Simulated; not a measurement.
# Ta2F: a trial structure relaxed, part 2 of 2

Where does this trial cell of Ta2F go when cell and atoms are let free?

DFT PBE, scalar-relativistic, plane waves, PAW. The steps go on from the part before.

## 5. Spin check on a coarse mesh

input.yaml

```yaml
crystal:
  lattice:
    - [3.20282529, 0.0, 0.0]
    - [-1.601412645, 2.773728065, 0.0]
    - [0.0, 0.0, 5.7671572576]
  atoms:
    - { symbol: Ta, position: [0.3333333333, 0.6666666667, 0.3374592677], spin: 1.0 }
    - { symbol: Ta, position: [0.6666666667, 0.3333333333, 0.6625407323], spin: 1.0 }
    - { symbol: F, position: [0.0, 0.0, 0.0] }
basis:
  ecutwfc: 420
kpoints:
  mp_grid: { grid: [6, 6, 4] }
hamiltonian:
  xc: pbe
scf:
  occupations: { method: gaussian, width: 0.1 }
  lower_state_search: "off"
output:
  forces: true
  stress: true
  eigenvalues: true
  populations: true
magnetization:
  spin_polarized: true
```

On the command line:

```console
$ dft run input.yaml --threads 1 --pin off --max-ram 2560MiB --backend cpu --events-out ev --progress --plain --runs-dir out
```

Log, shortened:

```text
[...]
SCF converged after 18 iterations
Magnetization: 0.2268 μB (16.6134 up, 16.3866 down)
Absolute magnetization: 0.2273 μB (∫|ρ↑−ρ↓|, with the PAW one-centre terms)
Spin contamination: 0.0020 ħ² per cell (⟨S²⟩ above its minimum at these occupations)
Per-site moments (μB) at R_I (Å): [(0.07625440356747626, 1.086232659677957), (0.07625440356747622, 1.086232659677957), (0.008983181840323975, 1.107390224425462)]
[...]
        0.247136       0.000000      -0.000000
       -0.000000       0.247136       0.000000
       -0.000000       0.000000       0.326052
  P = ⅓ Tr σ = 0.2734 GPa (2.734 kbar)
--- Band table (eV; the first three rows and the last of 48) ---
[... band rows left out ...]
[...]
--- Löwdin populations: 3 sites ---
  site symbol       q [e]    m [muB]
     0     Ta     12.6371     0.1084
     1     Ta     12.6371     0.1084
     2      F      7.5459     0.0077
  spilling = 0.005452 (of n_electrons = 33.000000)
```

Run time: 4.5 s. Hardware: 1 thread of Intel Xeon Platinum 8488C (Sapphire Rapids), shared host; peak memory 0.38 GiB.

Site by site:

```
atom  moment in the atom's sphere (μB)  Löwdin electrons
 Ta1                              0.08             12.64
 Ta2                              0.08             12.64
  F3                              0.01              7.55
```

The Löwdin counts miss 0.18 of the 33 electrons, which the atomic orbitals do not span, so they are no charges.

The same cell is solved with trial moments on Ta. The largest site moment that stays is 0.08 μB and the cell's total 0.23 μB. The workflow keeps spin only above 0.25 μB on a site, so the next run goes without spin.

## 6. Final relaxation

The end of the coarse run is made exact in the group found at a tolerance of 0.06 Å and reduced to its primitive cell.

input.yaml

```yaml
crystal:
  lattice:
    - [3.20282529, 0.0, 0.0]
    - [-1.601412645, 2.773728065, 0.0]
    - [0.0, 0.0, 5.7671572576]
  atoms:
    - { symbol: Ta, position: [0.3333333333, 0.6666666667, 0.3374592677] }
    - { symbol: Ta, position: [0.6666666667, 0.3333333333, 0.6625407323] }
    - { symbol: F, position: [0.0, 0.0, 0.0] }
basis:
  ecutwfc: 420
kpoints:
  mp_grid: { grid: [18, 18, 8] }
hamiltonian:
  xc: pbe
scf:
  occupations: { method: gaussian, width: 0.1 }
output:
  forces: true
  stress: true
  eigenvalues: true
  write_density: true
  write_potential: true
  elf: true
  volumetric_format: npy
relax:
  adjacent_minimum: "off"
  f_tol: 0.01
  max_steps: 80
  cell: { stress_tol: 0.05 }
```

On the command line:

```console
$ dft run input.yaml --threads 1 --pin off --max-ram 2560MiB --backend cpu --events-out ev --progress --plain --runs-dir out
```

Log:

```text
Warning: RAYON_NUM_THREADS=1 ignored (pool sized by the plan → 1); use --threads N
[... 9 set-up lines as earlier in the session ...]
Crystal: 3 atoms, lattice volume = 51.234 Å³
Basis set: ecut = 420 eV, 1015 PW (Γ), exchange–correlation on 48×48×80 points (8 copies of the dense FFT grid, shifted against one another)
Bands: 21, of which v1, the nominal top of the filled ones, is band 17 counted from 1 (16 counted from 0)
[... 1 set-up line as earlier in the session ...]
Space group: P-3m1 (ITA 164), of the structure as read, at distance tolerance 3.7e-5 Å
k-points: 266 of 2592
[... 8 set-up lines as earlier in the session ...]
SCF iter   1: F=—  HF=-20671.127721 eV  |F-HF|=—  |Δ(HF+E_count)|=         —  Δρ=1.27e-2  dr2=5.51e-2  ethr=1.77e-3  ⟨swp⟩=5.4  Hψ=25501  notcnv=0
preconditioner: auto → Kerker (q_TF=auto, 2.535 Å⁻¹)  [metal: Δε(μ)=0.004 eV  Ē_g=5.917 eV  σ=0.100 eV  W_gap=0.02  n_scr=22 (ndim 8)  ℏωp=20.1 eV  f_vac=0.000  D(μ)=3.99/eV (n_scr^D=36)]
SCF iter   2: F=—  HF=-20671.123304 eV  |F-HF|=—  |Δ(HF+E_count)|=   4.42e-3  Δρ=7.17e-3  dr2=2.02e-2  ethr=1.67e-4  ⟨swp⟩=1.0  Hψ=7714  notcnv=0
SCF iter   3: F=—  HF=-20671.121127 eV  |F-HF|=—  |Δ(HF+E_count)|=   2.18e-3  Δρ=9.01e-4  dr2=6.29e-4  ethr=6.13e-5  ⟨swp⟩=2.0  Hψ=6417  notcnv=0
SCF iter   4: F=—  HF=-20671.121098 eV  |F-HF|=—  |Δ(HF+E_count)|=   2.87e-5  Δρ=4.17e-4  dr2=1.34e-4  ethr=1.91e-6  ⟨swp⟩=2.2  Hψ=7286  notcnv=0
SCF iter   5: F=—  HF=-20671.121087 eV  |F-HF|=—  |Δ(HF+E_count)|=   1.10e-5  Δρ=1.38e-4  dr2=2.46e-5  ethr=4.05e-7  ⟨swp⟩=2.1  Hψ=7265  notcnv=0
SCF iter   6: F=—  HF=-20671.121089 eV  |F-HF|=—  |Δ(HF+E_count)|=   1.16e-6  Δρ=4.50e-5  dr2=2.80e-6  ethr=7.44e-8  ⟨swp⟩=2.2  Hψ=7194  notcnv=0  defer=4
SCF iter   7: F=—  HF=-20671.121088 eV  |F-HF|=—  |Δ(HF+E_count)|=   1.41e-7  Δρ=1.18e-5  dr2=1.06e-7  ethr=8.47e-9  ⟨swp⟩=2.0  Hψ=7350  notcnv=0  defer=4
SCF iter   8: F=-20671.121088 eV  HF=-20671.121088 eV  |F-HF|=2.22e-9  |Δ(HF+E_count)|=   3.22e-8  Δρ=2.65e-6  dr2=3.47e-9  ethr=3.03e-10  ⟨swp⟩=8.8  Hψ=32673  notcnv=0
the search or the solves at the SCF's close seem to have found levels that the self-consistency loop had missed (the run counts 1). By its estimate they hold under 1e-12 electrons; where the run keeps them, the occupations were computed again with them
SCF 1 converged in 8 iterations: F = -20671.121088 eV  dr2 = 3.47e-9
relax step   1: F+E_penalty+E_count = -20671.12108842 eV  Δ(F+E_penalty+E_count) = +0.000e0 eV  max|allowed force component| = 6.889e-2 eV/Å  Δτ_max = 0.0000 Å  P = -0.020 GPa  Ω = 51.234 Å³  (8 SCF iters, dr2 threshold 1.00e-7 eV, accepted)
Crystal: 3 atoms, lattice volume = 51.347 Å³
[... 2 set-up lines as earlier in the session ...]
iter 1 solved again at ethr=2.77e-6 eV; its pass at ethr=3.10e-3 eV (dr2=9.15e-4 eV) is discarded
SCF iter   1: F=—  HF=-20671.120611 eV  |F-HF|=—  |Δ(HF+E_count)|=         —  Δρ=1.47e-3  dr2=9.78e-4  ethr=2.77e-6  ⟨swp⟩=2.0  Hψ=30471  notcnv=0
preconditioner: auto → Kerker (q_TF=auto, 2.534 Å⁻¹)  [metal: Δε(μ)=0.005 eV  Ē_g=5.954 eV  σ=0.100 eV  W_gap=0.03  n_scr=22 (ndim 8)  ℏωp=20.1 eV  f_vac=0.000  D(μ)=4.29/eV (n_scr^D=36)]
SCF iter   2: F=—  HF=-20671.120441 eV  |F-HF|=—  |Δ(HF+E_count)|=   1.70e-4  Δρ=7.54e-4  dr2=3.01e-4  ethr=2.77e-6  ⟨swp⟩=2.0  Hψ=6291  notcnv=0
SCF iter   3: F=—  HF=-20671.120368 eV  |F-HF|=—  |Δ(HF+E_count)|=   7.38e-5  Δρ=2.20e-4  dr2=5.94e-5  ethr=9.12e-7  ⟨swp⟩=1.8  Hψ=6134  notcnv=0
SCF iter   4: F=—  HF=-20671.120365 eV  |F-HF|=—  |Δ(HF+E_count)|=   2.58e-6  Δρ=7.58e-5  dr2=1.00e-5  ethr=1.80e-7  ⟨swp⟩=1.8  Hψ=6073  notcnv=0
SCF iter   5: F=—  HF=-20671.120363 eV  |F-HF|=—  |Δ(HF+E_count)|=   1.50e-6  Δρ=2.13e-5  dr2=5.55e-7  ethr=3.03e-8  ⟨swp⟩=2.1  Hψ=7482  notcnv=0
SCF iter   6: F=-20671.120363 eV  HF=-20671.120363 eV  |F-HF|=1.19e-9  |Δ(HF+E_count)|=   8.18e-8  Δρ=6.73e-6  dr2=2.68e-8  ethr=8.99e-10  ⟨swp⟩=9.0  Hψ=37839  notcnv=0
SCF 2 converged in 6 iterations: F = -20671.120363 eV  dr2 = 2.68e-8
relax step   2: F+E_penalty+E_count = -20671.12036337 eV  Δ(F+E_penalty+E_count) = +7.251e-4 eV  max|allowed force component| = 1.808e-1 eV/Å  Δτ_max = 0.0075 Å  P = +0.287 GPa  Ω = 51.347 Å³  energy of the carried Pulay correction = -1.957e-4 eV  (6 SCF iters, dr2 threshold 2.97e-7 eV, rejected (line search))
Crystal: 3 atoms, lattice volume = 51.274 Å³
iter 1 solved again at ethr=1.16e-6 eV; its pass at ethr=3.10e-3 eV (dr2=3.84e-4 eV) is discarded
SCF iter   1: F=—  HF=-20671.121347 eV  |F-HF|=—  |Δ(HF+E_count)|=         —  Δρ=9.54e-4  dr2=4.07e-4  ethr=1.16e-6  ⟨swp⟩=2.0  Hψ=30052  notcnv=0
preconditioner: auto → Kerker (q_TF=auto, 2.535 Å⁻¹)  [metal: Δε(μ)=0.004 eV  Ē_g=5.943 eV  σ=0.100 eV  W_gap=0.02  n_scr=22 (ndim 8)  ℏωp=20.1 eV  f_vac=0.000  D(μ)=4.24/eV (n_scr^D=36)]
SCF iter   2: F=—  HF=-20671.121272 eV  |F-HF|=—  |Δ(HF+E_count)|=   7.47e-5  Δρ=4.96e-4  dr2=1.19e-4  ethr=1.16e-6  ⟨swp⟩=2.0  Hψ=6245  notcnv=0
SCF iter   3: F=—  HF=-20671.121241 eV  |F-HF|=—  |Δ(HF+E_count)|=   3.13e-5  Δρ=1.36e-4  dr2=1.79e-5  ethr=3.59e-7  ⟨swp⟩=2.6  Hψ=8398  notcnv=0
SCF iter   4: F=—  HF=-20671.121244 eV  |F-HF|=—  |Δ(HF+E_count)|=   2.56e-6  Δρ=4.56e-5  dr2=3.35e-6  ethr=5.43e-8  ⟨swp⟩=2.0  Hψ=6424  notcnv=0
SCF iter   5: F=—  HF=-20671.121244 eV  |F-HF|=—  |Δ(HF+E_count)|=   2.62e-8  Δρ=9.53e-6  dr2=1.60e-7  ethr=1.01e-8  ⟨swp⟩=2.0  Hψ=7273  notcnv=0
SCF iter   6: F=—  HF=-20671.121244 eV  |F-HF|=—  |Δ(HF+E_count)|=   1.83e-8  Δρ=3.48e-6  dr2=7.07e-9  ethr=4.86e-10  ⟨swp⟩=2.0  Hψ=7200  notcnv=0
SCF iter   7: F=—  HF=-20671.121244 eV  |F-HF|=—  |Δ(HF+E_count)|=   1.51e-9  Δρ=8.32e-7  dr2=6.09e-10  ethr=2.14e-11  ⟨swp⟩=2.4  Hψ=8757  notcnv=0
SCF iter   8: F=-20671.121244 eV  HF=-20671.121244 eV  |F-HF|=3.64e-12  |Δ(HF+E_count)|=  1.46e-10  Δρ=1.79e-7  dr2=1.80e-11  ethr=1.00e-12  ⟨swp⟩=4.6  Hψ=27344  notcnv=0
SCF 3 converged in 8 iterations: F = -20671.121244 eV  dr2 = 1.80e-11
relax step   3: F+E_penalty+E_count = -20671.12124360 eV  Δ(F+E_penalty+E_count) = -1.552e-4 eV  max|allowed force component| = 3.574e-3 eV/Å  Δτ_max = 0.0024 Å  P = +0.045 GPa  Ω = 51.274 Å³  energy of the carried Pulay correction = -6.852e-5 eV  (8 SCF iters, accepted)
Crystal: 3 atoms, lattice volume = 51.300 Å³
iter 1 solved again at ethr=1.79e-7 eV; its pass at ethr=3.10e-3 eV (dr2=5.92e-5 eV) is discarded
SCF iter   1: F=—  HF=-20671.121216 eV  |F-HF|=—  |Δ(HF+E_count)|=         —  Δρ=2.12e-4  dr2=6.07e-5  ethr=1.79e-7  ⟨swp⟩=2.6  Hψ=30041  notcnv=0
preconditioner: auto → Kerker (q_TF=auto, 2.535 Å⁻¹)  [metal: Δε(μ)=0.005 eV  Ē_g=5.949 eV  σ=0.100 eV  W_gap=0.03  n_scr=22 (ndim 8)  ℏωp=20.1 eV  f_vac=0.000  D(μ)=4.26/eV (n_scr^D=36)]
SCF iter   2: F=—  HF=-20671.121217 eV  |F-HF|=—  |Δ(HF+E_count)|=   9.31e-7  Δρ=9.49e-5  dr2=2.38e-5  ethr=1.79e-7  ⟨swp⟩=1.0  Hψ=5588  notcnv=0
SCF iter   3: F=—  HF=-20671.121209 eV  |F-HF|=—  |Δ(HF+E_count)|=   8.01e-6  Δρ=6.16e-5  dr2=5.74e-6  ethr=7.20e-8  ⟨swp⟩=1.3  Hψ=5688  notcnv=0
SCF iter   4: F=—  HF=-20671.121207 eV  |F-HF|=—  |Δ(HF+E_count)|=   1.91e-6  Δρ=2.19e-5  dr2=3.96e-7  ethr=1.74e-8  ⟨swp⟩=2.0  Hψ=7331  notcnv=0
SCF iter   5: F=—  HF=-20671.121207 eV  |F-HF|=—  |Δ(HF+E_count)|=   6.24e-8  Δρ=5.50e-6  dr2=2.36e-8  ethr=1.20e-9  ⟨swp⟩=2.0  Hψ=7832  notcnv=0
SCF iter   6: F=-20671.121207 eV  HF=-20671.121207 eV  |F-HF|=9.06e-10  |Δ(HF+E_count)|=   4.30e-9  Δρ=1.75e-6  dr2=2.77e-9  ethr=6.32e-11  ⟨swp⟩=7.3  Hψ=30529  notcnv=0
SCF 4 converged in 6 iterations: F = -20671.121207 eV  dr2 = 2.77e-9
relax step   4: F+E_penalty+E_count = -20671.12120661 eV  Δ(F+E_penalty+E_count) = +3.698e-5 eV  max|allowed force component| = 7.730e-3 eV/Å  Δτ_max = 0.0002 Å  P = -0.020 GPa  Ω = 51.300 Å³  energy of the carried Pulay correction = -1.135e-4 eV  (6 SCF iters, dr2 threshold 2.09e-8 eV, accepted)
Initial wavefunctions: pseudopotential atomic-orbital guess (no wavefunctions were taken with the density)
iter 1 solved again at ethr=4.90e-8 eV; its pass at ethr=3.10e-3 eV (dr2=1.62e-5 eV) is discarded
SCF iter   1: F=—  HF=-20671.121321 eV  |F-HF|=—  |Δ(HF+E_count)|=         —  Δρ=1.34e-5  dr2=1.62e-8  ethr=4.90e-8  ⟨swp⟩=3.8  Hψ=39828  notcnv=0
preconditioner: auto → Kerker (q_TF=auto, 2.535 Å⁻¹)  [metal: Δε(μ)=0.004 eV  Ē_g=5.946 eV  σ=0.100 eV  W_gap=0.02  n_scr=22 (ndim 8)  ℏωp=20.1 eV  f_vac=0.000  D(μ)=4.25/eV (n_scr^D=36)]
SCF iter   2: F=—  HF=-20671.121326 eV  |F-HF|=—  |Δ(HF+E_count)|=   4.37e-6  Δρ=6.65e-6  dr2=4.15e-9  ethr=4.92e-11  ⟨swp⟩=2.5  Hψ=10118  notcnv=0
SCF iter   3: F=—  HF=-20671.121326 eV  |F-HF|=—  |Δ(HF+E_count)|=   6.93e-9  Δρ=1.11e-6  dr2=5.61e-10  ethr=1.26e-11  ⟨swp⟩=2.0  Hψ=6768  notcnv=0
SCF iter   4: F=—  HF=-20671.121326 eV  |F-HF|=—  |Δ(HF+E_count)|=  2.69e-10  Δρ=3.61e-7  dr2=1.99e-10  ethr=1.70e-12  ⟨swp⟩=2.0  Hψ=5955  notcnv=0
iter 5 did not close the SCF: its close was put off for the readings that it lacked (scf_convergence_deferred on its scf_iter line)
SCF iter   5: F=-20671.121326 eV  HF=-20671.121326 eV  |F-HF|=7.28e-12  |Δ(HF+E_count)|=  1.09e-11  Δρ=9.40e-8  dr2=7.51e-12  ethr=1.00e-12  ⟨swp⟩=2.1  Hψ=7224  notcnv=0
SCF iter   6: F=-20671.121326 eV  HF=-20671.121326 eV  |F-HF|=0.00e0  |Δ(HF+E_count)|=  3.64e-12  Δρ=2.93e-8  dr2=7.72e-13  ethr=1.00e-12  ⟨swp⟩=4.1  Hψ=22725  notcnv=0
SCF 5 converged in 6 iterations: F = -20671.121326 eV  dr2 = 7.72e-13
relax step   5: F+E_penalty+E_count = -20671.12132579 eV  Δ(F+E_penalty+E_count) = -1.192e-4 eV  max|allowed force component| = 7.810e-3 eV/Å  Δτ_max = 0.0000 Å  P = -0.015 GPa  Ω = 51.300 Å³  stress off target by 1.82e-2 GPa  SCF on the basis re-selected at this cell (its energy is not comparable with the rows above)  (6 SCF iters)
basis re-selected at this cell: Δ(F+E_penalty+E_count) = -1.192e-4 eV, ΔP = +0.005 GPa vs the last step (what re-selecting the basis moved, of the pressure what is left beyond the Pulay correction that the steps carried, after the strain that the cell walked since its last selection, with what the two solves' SCF thresholds leave and, on support functions, any second-order correction that the steps lacked; it is no measure of the basis error at this ecutwfc). This SCF's stress stands 1.82e-2 GPa from its target on what of the cell is left free (relax.cell.stress_tol is 5.00e-2 GPa) and its largest allowed force component is 7.81e-3 eV/Å (relax.f_tol is 1.00e-2 eV/Å): within both
SCF converged after 6 iterations
Free energy (F): -20671.121326 eV
Harris-Foulkes:  -20671.121326 eV  (|F-HF|=0.00e0)
Internal energy: -20671.100091 eV  (E = F + TS)
E sigma→0 (E₀):  -20671.110708 eV
Entropy (-TS):   -0.021235 eV (-7.078 meV/atom)
Fermi energy:    14.512060 eV
--- Per-component energies (eV) ---
  E_band       = -310.714592
  E_kinetic    = 936.031566
  E_local      = -1932.653396  (includes V_loc(G=0)·N_el)
  E_nonlocal   = 104.701943
  E_hartree    = 689.929177
  E_xc         = -514.859411
  E_vxc        = -507.868455  (∫ρ·V_xc dr)
  E_paw        = -16993.158689  (= ΣΔE_a)
  E_vpaw       = -290.787015  (= ΣTr[D̂ρ^β])
  E_aug_tail   = 0.002412  (compensation charges beyond the density's cutoff)
  E_ewald      = -2961.093691
  E_smearing   = -0.021235  (= −TS)
  E_closure    = -0.000000  (closes the sum)
  Σ components = -20671.121326   (vs F -20671.121326, Δ=0.00e0)
--- Forces (eV/Å), atoms counted from 1 ---
  atom   1  Ta     0.00000000     0.00000000     0.00781007
  atom   2  Ta    -0.00000000    -0.00000000    -0.00781007
  atom   3  F     -0.00000000    -0.00000000     0.00000000
  max |Σ_I F_I| component: 8.67e-19 eV/Å
--- Stress (GPa, compression-positive) ---
       -0.018156       0.000000      -0.000000
        0.000000      -0.018156       0.000000
       -0.000000       0.000000      -0.008697
  P = ⅓ Tr σ = -0.0150 GPa (-0.150 kbar)
--- Band table (eV; the first three rows and the last of 266) ---
  k-point 0: bands = ["-53.2694", "-53.0707", "-20.3559", "-19.6898", "-19.6898", "-19.3165", "-19.3165", "-19.2884", "-10.3881", "7.0275", "8.0699", "8.6603", "8.6603", "10.9264", "14.0052", "14.0052", "14.0463", "14.0463", "15.4032", "17.5279", "17.5279"]
  k-point 1: bands = ["-53.2693", "-53.0707", "-20.3534", "-19.6897", "-19.6897", "-19.3166", "-19.3166", "-19.2917", "-10.3862", "6.8335", "8.3608", "8.6552", "8.6552", "10.8876", "14.0056", "14.0056", "14.0670", "14.0670", "15.3001", "17.5573", "17.5573"]
  k-point 2: bands = ["-53.2693", "-53.0708", "-20.3474", "-19.6896", "-19.6896", "-19.3167", "-19.3167", "-19.2996", "-10.3817", "6.5357", "8.6425", "8.6425", "8.9358", "10.7636", "13.9852", "13.9852", "14.1406", "14.1406", "14.9869", "17.4024", "17.6302"]
  k-point 265: bands = ["-53.1440", "-53.1440", "-20.2381", "-20.2381", "-20.1083", "-19.4616", "-19.3051", "-19.3051", "-10.2085", "7.5099", "7.5473", "7.5473", "11.8196", "12.7777", "12.7777", "14.7568", "14.7568", "15.1148", "15.5745", "18.0380", "18.0380"]
--- Relaxed structure (4 steps of the walk, 3 accepted, 1 SCFs on fresh bases) ---
  F+E_penalty+E_count = -20671.12132579 eV   max|allowed force component| = 7.810e-3 eV/Å   (the final SCF, on the basis selected at the relaxed cell)
  cell:  # Å, volume = 51.2996 Å³
    - [3.2014970563451866, 7.086352118854079e-33, 6.961405158190181e-19]
    - [-1.6007485281725933, 2.7725777809360324, -3.4807025790951096e-19]
    - [1.2535032243772193e-18, -1.9948600853347973e-33, 5.779326843305358]
  atoms:
    - { symbol: Ta, position: [0.3333333333333333, 0.6666666666666666, 0.33790677700127264] }
    - { symbol: Ta, position: [0.6666666666666665, 0.3333333333333333, 0.6620932229987272] }
    - { symbol: F, position: [-8.009670189205296e-35, -1.9287418505653763e-36, 1.3914495033126533e-36] }
```

It took 52 s on 1 thread of Intel Xeon Platinum 8488C (Sapphire Rapids), shared host; peak memory 0.59 GiB.

Relaxation path:

```csv
step,E - E(step 1) (eV/cell),largest force component (eV/Å),pressure (GPa),volume (Å³)
1,0.0000,0.0689,-0.02,51.23
2,0.0007,0.1808,0.29,51.35
3,-0.0002,0.0036,0.05,51.27
4,-0.0001,0.0077,-0.02,51.30
5,-0.0002,0.0078,-0.02,51.30
```

Step 1 is the start. Step 5 repeats the geometry before it on a plane-wave basis chosen anew for that cell, so its energy need not be comparable with the rows above. Step 2 was tried and not accepted.

|  | before | after | change |
| --- | --- | --- | --- |
| a (Å) | 3.203 | 3.201 | 0.0 % |
| b (Å) | 3.203 | 3.201 | 0.0 % |
| c (Å) | 5.767 | 5.779 | +0.2 % |
| volume (Å³/atom) | 17.08 | 17.10 | +0.1 % |
| shortest distance (Å) | 2.633 | 2.632 | -0.1 % |
| space group (0.01 Å) | P-3m1 | P-3m1 | same |

Forces and stress were held to the start's 12 operations: a distortion of lower symmetry was not tested.

Density in a lattice plane of the grid's cell (edges 3.20 and 5.78 Å, at 0.333 of the third edge), which holds Ta.

Values in e/Å³, 12 rows by 6 columns:
```
0.14 0.22 0.14 0.08 0.07 0.08
0.13 0.11 0.13 0.30 0.57 0.30
0.27 0.15 0.29 2.23 3.90 2.24
0.44 0.23 0.49 3.70 3.60 3.76
0.42 0.28 0.44 2.46 4.14 2.47
0.38 0.33 0.38 0.60 0.92 0.60
0.42 0.54 0.43 0.36 0.34 0.36
0.45 0.89 0.49 0.27 0.24 0.27
0.27 0.50 0.29 0.16 0.15 0.16
0.13 0.18 0.13 0.08 0.07 0.08
0.14 0.24 0.14 0.05 0.04 0.06
0.20 0.38 0.18 0.06 0.03 0.06
```
Columns run along the first of these edges and rows up along the second, over one cell in 6 and 12 even steps from the bottom left corner. Atoms in the plane (fractional): Ta at (0.67, 0.66).

ELF in the same plane.

Ten even steps from '0' (0.02) to '9' (0.73):
```
35654210000001
12332100000000
01111011222210
11111135788742
12221269989984
22432379634896
23553379512696
35664368867885
46665446888753
55445543333345
43223565434566
32333357777764
23443246898753
23553225788642
13432123576531
11111112344321
01110001111110
12222100000000
35654210000001
46776310000002
```
Columns run along the first of these edges and rows up along the second, over one cell in 14 and 20 even steps from the bottom left corner. Atoms in the plane (fractional): Ta at (0.67, 0.66).

Both are smooth fields of the valence electrons: close to the nuclei they are not physical.

Maxima of ELF outside the ion cores: 0.82 in the shell around F, 0.6 Å from F; 0.67 between the atoms, 1.7 Å from Ta.

## 7. Variant: xc_grid 2, occupations.method tetrahedron_uncorrected, width left out

input.yaml

```yaml
crystal:
  lattice:
    - [3.2014970563, 0.0, 0.0]
    - [-1.6007485282, 2.7725777809, 0.0]
    - [0.0, 0.0, 5.7793268433]
  atoms:
    - { symbol: Ta, position: [0.3333333333, 0.6666666667, 0.337906777] }
    - { symbol: Ta, position: [0.6666666667, 0.3333333333, 0.662093223] }
    - { symbol: F, position: [0.0, 0.0, 0.0] }
basis:
  ecutwfc: 420
  xc_grid: 2
kpoints:
  mp_grid: { grid: [18, 18, 8] }
hamiltonian:
  xc: pbe
scf:
  occupations: { method: tetrahedron_uncorrected }
output:
  forces: true
  eigenvalues: true
  stress: true
```

On the command line:

```console
$ dft run input.yaml --threads 1 --pin off --max-ram 2560MiB --backend cpu --events-out ev --progress --plain --runs-dir out
```

Log, shortened:

```text
Warning: RAYON_NUM_THREADS=1 ignored (pool sized by the plan → 1); use --threads N
[...]
[... 4 set-up lines as earlier in the session ...]
[...]
Crystal: 3 atoms, lattice volume = 51.300 Å³
[...]
Fermi energy:    14.507056 eV
[...]
--- Forces (eV/Å), atoms counted from 1 ---
  atom   1  Ta    -0.00000000    -0.00000000     0.01269946
  atom   2  Ta     0.00000000     0.00000000    -0.01269946
  atom   3  F      0.00000000     0.00000000     0.00000000
[...]
--- Stress (GPa, compression-positive) ---
        0.090761       0.000000       0.000000
       -0.000000       0.090761       0.000000
        0.000000       0.000000      -0.125140
  P = ⅓ Tr σ = 0.0188 GPa (0.188 kbar)
--- Band table (eV; the first three rows and the last of 266) ---
[... band rows left out ...]
[...]
```

It took 8.6 s on 1 thread of Intel Xeon Platinum 8488C (Sapphire Rapids), shared host; peak memory 0.52 GiB.

```
    run     ending        energy change  pressure (GPa)  gap (eV)  force (eV/Å)  cycles   time
 step 6  converged                    0             0.0      0.00          0.01       -   52 s
variant  converged  +5.0 meV/atom (σ→0)             0.0      0.00          0.01       8  8.6 s
```

Changing the smearing moves the energy by +5.0 meV/atom (σ→0 values).

## 8. What came out

What follows sums up all 2 parts. Changes of volume or cell count from the first structure of part 1.

| quantity | value |
| --- | --- |
| symmetry at the end (tolerance 0.05 Å) | space group P-3m1 (No. 164) |
| conventional cell | a = 3.201 Å, b = 3.201 Å, c = 5.779 Å, α = 90.00°, β = 90.00°, γ = 120.00° |
| volume | 17.10 Å³/atom |
| energy over the elements (uncorrected; H, N, O, F and Cl as molecules) | -0.34 eV/atom |
| gap on the mesh | none (metal) |

The space group P-3m1 (No. 164) is kept, and the volume per atom grows by 18.6 % from the first guess. It lies below the elements, which doesn't yet make it stable: competing phases were not computed in this session. No finished test with a distortion of lower symmetry is shown, so the end may be a saddle point. The runs treat Ta without spin-orbit coupling. Some metallic runs here have no spin polarisation while others do, so their energies compare only roughly. Other magnetic orders were not searched.
